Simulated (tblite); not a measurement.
**GeSiNH5O (SMILES [NH2][GeH]1[O][SiH2]1) at IPEA1-xTB**

What is the vertical ionisation energy of GeSiNH5O at IPEA1-xTB? 

Program for the calculation: tblite 0.8.0.

32 further runs of the same task are left out: 32 set aside as unsound or not needed.

**1. Starting point**

GeSiNH5O: 9 atoms, total charge 0, spin state singlet. As SMILES, `[NH2][GeH]1[O][SiH2]1`. The shape is that of a PBE0-D4/def2-TZVP optimisation. This is one conformer, not always the lowest.

Bond lengths: N1–Ge2 1.814 Å, Ge2–O3 1.897 Å, Ge2–Si4 2.258 Å, O3–Si4 1.648 Å, N1–H5 1.008 Å, N1–H6 1.007 Å, Ge2–H7 1.535 Å, Si4–H8 1.487 Å, Si4–H9 1.487 Å. Some angles: N1–Ge2–O3 110.3°, N1–Ge2–Si4 124.5°, O3–Ge2–Si4 45.7°, Ge2–O3–Si4 78.8°, Ge2–Si4–O3 55.5°, N1–Ge2–H7 107.3°, O3–Ge2–H7 108.0°, Si4–Ge2–H7 126.7°, Ge2–N1–H5 117.3°, Ge2–N1–H6 118.7°.

**2. Energy and gradient at IPEA1-xTB**

Input file xtb_job.py:

```python
import json
import numpy as np
from tblite.interface import Calculator
from tblite.interface import symbols_to_numbers

geometry = """
N     -0.611300     1.281200    -1.252800
Ge     0.478300     0.540700    -0.006400
O      0.756700    -1.296900    -0.385700
Si     0.040700    -1.380500     1.096300
H     -0.324400     2.159200    -1.655200
H     -1.606700     1.250700    -1.105300
H      1.833500     1.255000    -0.102900
H     -1.327100    -1.960000     1.162200
H      0.848600    -1.895900     2.232700
"""
lines = [l.split() for l in geometry.strip().splitlines()]
symbols = [l[0] for l in lines]
numbers = np.array(symbols_to_numbers(symbols))
positions = np.array([l[1:4] for l in lines], float) / 0.5291772

xtb = Calculator("IPEA1-xTB", numbers, positions, charge=0, uhf=0)
xtb.set("verbosity", 0)
xtb.set("accuracy", 0.1)
xtb.add("spin-polarization", 1.0)
res = xtb.singlepoint()

print(f"total energy: {res.get('energy') * 2625.4996:.8f} kJ/mol")
eps = np.atleast_2d(res.get("orbital-energies")) * 27.211386
occ = np.atleast_2d(res.get("orbital-occupations"))
filled = occ.sum(axis=0) if eps.shape[0] == 1 else occ[0]
homo = np.nonzero(filled > 0.5)[0].max()
print("  MO   occupation   energy/eV")
for i in range(max(0, homo - 4), min(eps.shape[1], homo + 5)):
    print(f"{i + 1:4d} {filled[i]:10.4f} {eps[0, i]:12.4f}")
mu = res.get("dipole") * 2.541746
print(f"dipole: {np.linalg.norm(mu):.4f} D, components " + " ".join(f"{c:.4f}" for c in mu))
q = res.get("charges")
g = res.get("gradient")
print("atom     charge      dE/dx        dE/dy        dE/dz   (Eh/bohr)")
for i, s in enumerate(symbols):
    print(f"{s:<2}{i + 1:<3} {q[i]:9.4f} {g[i, 0]:12.7f} {g[i, 1]:12.7f} {g[i, 2]:12.7f}")
print(f"gradient norm {np.linalg.norm(g):.6f} Eh/bohr")
out = {k: np.asarray(res.get(k)).tolist() for k in ("energy", "gradient", "charges", "dipole", "orbital-energies", "orbital-occupations")}
out.update(symbols=symbols, positions=(positions * 0.529177210903).tolist())
json.dump(out, open("results.json", "w"))
```

Launch:

```
$ python xtb_job.py
```

Standard output:

```text
total energy: -40785.22818896 kJ/mol
  MO   occupation   energy/eV
   8     1.0000     -14.1751
   9     1.0000     -13.6863
  10     1.0000     -12.8747
  11     1.0000     -12.6538
  12     1.0000     -11.0560
  13     0.0000      -7.3554
  14     0.0000      -6.4149
  15     0.0000      -6.1933
  16     0.0000      -5.6376
dipole: 2.9309 D, components -2.2695 1.6602 0.8266
atom     charge      dE/dx        dE/dy        dE/dz   (Eh/bohr)
N 1     -0.3004   -0.0093420    0.0121300    0.0100551
Ge2     -0.1068   -0.0136730   -0.0546414   -0.0323082
O 3     -0.2756    0.0028881    0.0439329   -0.0002044
Si4      0.3073   -0.0044342    0.0178417   -0.0014403
H 5      0.1928    0.0008891   -0.0124082    0.0063081
H 6      0.1942    0.0139285   -0.0009199   -0.0004914
H 7      0.0204    0.0155201    0.0104388    0.0020688
H 8     -0.0131   -0.0157479   -0.0103989    0.0013782
H 9     -0.0189    0.0099713   -0.0059750    0.0146341
gradient norm 0.091003 Eh/bohr
```

Run time: 0.23 s. Hardware: 1 thread of Intel Xeon at 2.70GHz, shared host.

**3. The doublet cation, same level**

Input file geom.xyz:

```xyz
9

N     -0.611300     1.281200    -1.252800
Ge     0.478300     0.540700    -0.006400
O      0.756700    -1.296900    -0.385700
Si     0.040700    -1.380500     1.096300
H     -0.324400     2.159200    -1.655200
H     -1.606700     1.250700    -1.105300
H      1.833500     1.255000    -0.102900
H     -1.327100    -1.960000     1.162200
H      0.848600    -1.895900     2.232700
```

Input file job.py:

```python
"""IPEA1-xTB energy and gradient with ASE"""
import json
import numpy as np
from ase.io import read
from tblite.ase import TBLite
from ase.units import kcal, mol as mol_
from ase.units import Debye

mol = read("geom.xyz")
start = mol.get_positions()

mol.calc = TBLite(
    method="IPEA1-xTB",
    charge=1,
    multiplicity=2,
    accuracy=0.1,
    spin_polarization=1.0,
    verbosity=0,
)
print(f"E: {mol.get_potential_energy() / (kcal / mol_):.6f} kcal/mol")
print(f"Dipole: {np.linalg.norm(mol.get_dipole_moment()) / Debye:.4f} D")
print("Charges:", np.round(mol.get_charges(), 4))
print("Forces (eV/angstrom):")
for a, F in zip(mol, mol.get_forces()):
    print(f"{a.symbol:<2} {F[0]:11.6f} {F[1]:11.6f} {F[2]:11.6f}")
json.dump(dict(energy=mol.get_potential_energy(), forces=mol.get_forces().tolist(), dipole=mol.get_dipole_moment().tolist(), charges=mol.get_charges().tolist(),
               symbols=mol.get_chemical_symbols(), start=start.tolist(), final=mol.positions.tolist()), open("results.json", "w"))
```

Launch:

```
$ python job.py
```

Standard output:

```text
E: -9440.311292 kcal/mol
Dipole: 3.5778 D
Charges: [-0.2061  0.0903 -0.181   0.5221  0.2561  0.2565  0.1101  0.0705  0.0814]
Forces (eV/angstrom):
N     0.552419   -1.083191    0.357163
Ge    1.529104    3.122533   -1.042677
O    -0.717024   -0.606863    1.209387
Si    0.030963   -3.040657    0.275621
H     0.066082    0.941709   -0.146512
H    -0.929050   -0.034118   -0.190961
H    -0.769771   -0.534385    0.174336
H     0.534444    0.660923   -0.100982
H    -0.297168    0.574050   -0.535375
```

Run time: 1.4 s. Hardware: 1 thread of Intel Xeon at 2.70GHz, shared host.

**4. What came out**

Level: IPEA1-xTB.

| quantity | value |
| --- | --- |
| singlet GeSiNH5O: total energy | -15.53427 Eh |
| singlet GeSiNH5O: dipole moment | 2.93 D |
| singlet GeSiNH5O: HOMO energy | -11.06 eV |
| singlet GeSiNH5O: LUMO energy | -7.36 eV |
| singlet GeSiNH5O: HOMO–LUMO gap | 3.70 eV |
| singlet GeSiNH5O: largest force on an atom | 3.339 eV/Å |
| doublet cation: total energy | -15.04409 Eh |
| doublet cation: largest force on an atom | 3.630 eV/Å |
| vertical ionisation energy (to the doublet cation) | 13.338 eV |

**Reading.** The vertical ionisation energy comes to 13.34 eV (308 kcal/mol). The largest force (singlet GeSiNH5O) is 3.34 eV/Å: the shape isn't a stationary point for this species at this level. xTB total energies overstate such differences by several eV unless an empirical shift is taken off; none is applied here. Mulliken charges (singlet GeSiNH5O) run from -0.30 on N1 to +0.31 on Si4. Mulliken charges (doublet cation) run from -0.21 on N1 to +0.52 on Si4.
